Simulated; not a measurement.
# Si18N23O: the cost of one run

Computed with an electronic-structure code (DFT, PBE, plane-wave PAW, default files, scalar-relativistic, as far as a step names no other, unless a step's input says otherwise).

## 1. The structure to begin with

Symmetry: P1, No. 1, triclinic system. The conventional cell has a = 7.595 Å, b = 7.595 Å, c = 8.707 Å, α = 90.00°, β = 90.00°, γ = 120.00°. Si (site symmetry 1) has 2 N at 1.70 to 1.77 Å and 1 O at 1.73 Å as nearest neighbours. Si (site symmetry 1) has 3 N at 1.70 to 1.77 Å as nearest neighbours. Only part of the 42 independent sites is listed.

Structure file:

```
CELL_PARAMETERS angstrom
7.59500 0.00000 0.00000
-3.79750 6.57746 0.00000
0.00000 0.00000 8.70690
ATOMIC_POSITIONS crystal
Si 0.76870 0.17440 0.08333
Si 0.76870 0.17440 0.41667
Si 0.76870 0.17440 0.75000
Si 0.59430 0.76870 0.25000
Si 0.59430 0.76870 0.58333
Si 0.59430 0.76870 0.91667
Si 0.82560 0.59430 0.08333
Si 0.82560 0.59430 0.41667
Si 0.82560 0.59430 0.75000
Si 0.23130 0.82560 0.25000
Si 0.23130 0.82560 0.58333
Si 0.23130 0.82560 0.91667
Si 0.40570 0.23130 0.08333
Si 0.40570 0.23130 0.41667
Si 0.40570 0.23130 0.75000
Si 0.17440 0.40570 0.25000
Si 0.17440 0.40570 0.58333
Si 0.17440 0.40570 0.91667
O 0.02970 0.32950 0.08833
N 0.02970 0.32950 0.42167
N 0.02970 0.32950 0.75500
N 0.70020 0.02970 0.25500
N 0.70020 0.02970 0.58833
N 0.70020 0.02970 0.92167
N 0.67050 0.70020 0.08833
N 0.67050 0.70020 0.42167
N 0.67050 0.70020 0.75500
N 0.97030 0.67050 0.25500
N 0.97030 0.67050 0.58833
N 0.97030 0.67050 0.92167
N 0.29980 0.97030 0.08833
N 0.29980 0.97030 0.42167
N 0.29980 0.97030 0.75500
N 0.32950 0.29980 0.25500
N 0.32950 0.29980 0.58833
N 0.32950 0.29980 0.92167
N 0.33333 0.66667 0.07813
N 0.33333 0.66667 0.41147
N 0.33333 0.66667 0.74480
N 0.66667 0.33333 0.24480
N 0.66667 0.33333 0.57813
N 0.66667 0.33333 0.91147
```

Atom 19 of the input is the impurity.

## 2. First run, atoms as given

Contents of input.yaml:

```yaml
crystal:
  lattice:
    - [7.595, 0.0, 0.0]
    - [-3.7975, 6.5774629417, 0.0]
    - [0.0, 0.0, 8.7069]
  atoms:
    - { symbol: Si, position: [0.7687, 0.1744, 0.0833333333] }
    - { symbol: Si, position: [0.7687, 0.1744, 0.4166666667] }
    - { symbol: Si, position: [0.7687, 0.1744, 0.75] }
    - { symbol: Si, position: [0.5943, 0.7687, 0.25] }
    - { symbol: Si, position: [0.5943, 0.7687, 0.5833333333] }
    - { symbol: Si, position: [0.5943, 0.7687, 0.9166666667] }
    - { symbol: Si, position: [0.8256, 0.5943, 0.0833333333] }
    - { symbol: Si, position: [0.8256, 0.5943, 0.4166666667] }
    - { symbol: Si, position: [0.8256, 0.5943, 0.75] }
    - { symbol: Si, position: [0.2313, 0.8256, 0.25] }
    - { symbol: Si, position: [0.2313, 0.8256, 0.5833333333] }
    - { symbol: Si, position: [0.2313, 0.8256, 0.9166666667] }
    - { symbol: Si, position: [0.4057, 0.2313, 0.0833333333] }
    - { symbol: Si, position: [0.4057, 0.2313, 0.4166666667] }
    - { symbol: Si, position: [0.4057, 0.2313, 0.75] }
    - { symbol: Si, position: [0.1744, 0.4057, 0.25] }
    - { symbol: Si, position: [0.1744, 0.4057, 0.5833333333] }
    - { symbol: Si, position: [0.1744, 0.4057, 0.9166666667] }
    - { symbol: O, position: [0.0297, 0.3295, 0.0883333333] }
    - { symbol: "N", position: [0.0297, 0.3295, 0.4216666667] }
    - { symbol: "N", position: [0.0297, 0.3295, 0.755] }
    - { symbol: "N", position: [0.7002, 0.0297, 0.255] }
    - { symbol: "N", position: [0.7002, 0.0297, 0.5883333333] }
    - { symbol: "N", position: [0.7002, 0.0297, 0.9216666667] }
    - { symbol: "N", position: [0.6705, 0.7002, 0.0883333333] }
    - { symbol: "N", position: [0.6705, 0.7002, 0.4216666667] }
    - { symbol: "N", position: [0.6705, 0.7002, 0.755] }
    - { symbol: "N", position: [0.9703, 0.6705, 0.255] }
    - { symbol: "N", position: [0.9703, 0.6705, 0.5883333333] }
    - { symbol: "N", position: [0.9703, 0.6705, 0.9216666667] }
    - { symbol: "N", position: [0.2998, 0.9703, 0.0883333333] }
    - { symbol: "N", position: [0.2998, 0.9703, 0.4216666667] }
    - { symbol: "N", position: [0.2998, 0.9703, 0.755] }
    - { symbol: "N", position: [0.3295, 0.2998, 0.255] }
    - { symbol: "N", position: [0.3295, 0.2998, 0.5883333333] }
    - { symbol: "N", position: [0.3295, 0.2998, 0.9216666667] }
    - { symbol: "N", position: [0.3333333333, 0.6666666667, 0.0781333333] }
    - { symbol: "N", position: [0.3333333333, 0.6666666667, 0.4114666667] }
    - { symbol: "N", position: [0.3333333333, 0.6666666667, 0.7448] }
    - { symbol: "N", position: [0.6666666667, 0.3333333333, 0.2448] }
    - { symbol: "N", position: [0.6666666667, 0.3333333333, 0.5781333333] }
    - { symbol: "N", position: [0.6666666667, 0.3333333333, 0.9114666667] }
total_charge: 1
kpoints:
  mp_grid: { grid: [3, 3, 2] }
scf:
  occupations: { method: fermi_dirac, width: 0.01 }
hamiltonian:
  xc: pbe
  pseudopotentials: { kind: paw }
output:
  forces: true
  stress: true
  populations: true
  efg:
    quadrupole_moments_barn: { O: -0.02558, "N": 0.02044 }
    contact_densities: true
```

The run is started by

```sh
$ dft run input.yaml --threads 1 --pin off --max-ram 3072MiB --backend cpu --events-out ev --progress --plain --runs-dir out
```

Q: Estimate wall time and peak memory on 1 thread of Arm Neoverse V2, shared host.

About 1.8 min, with a peak of 0.94 GiB.
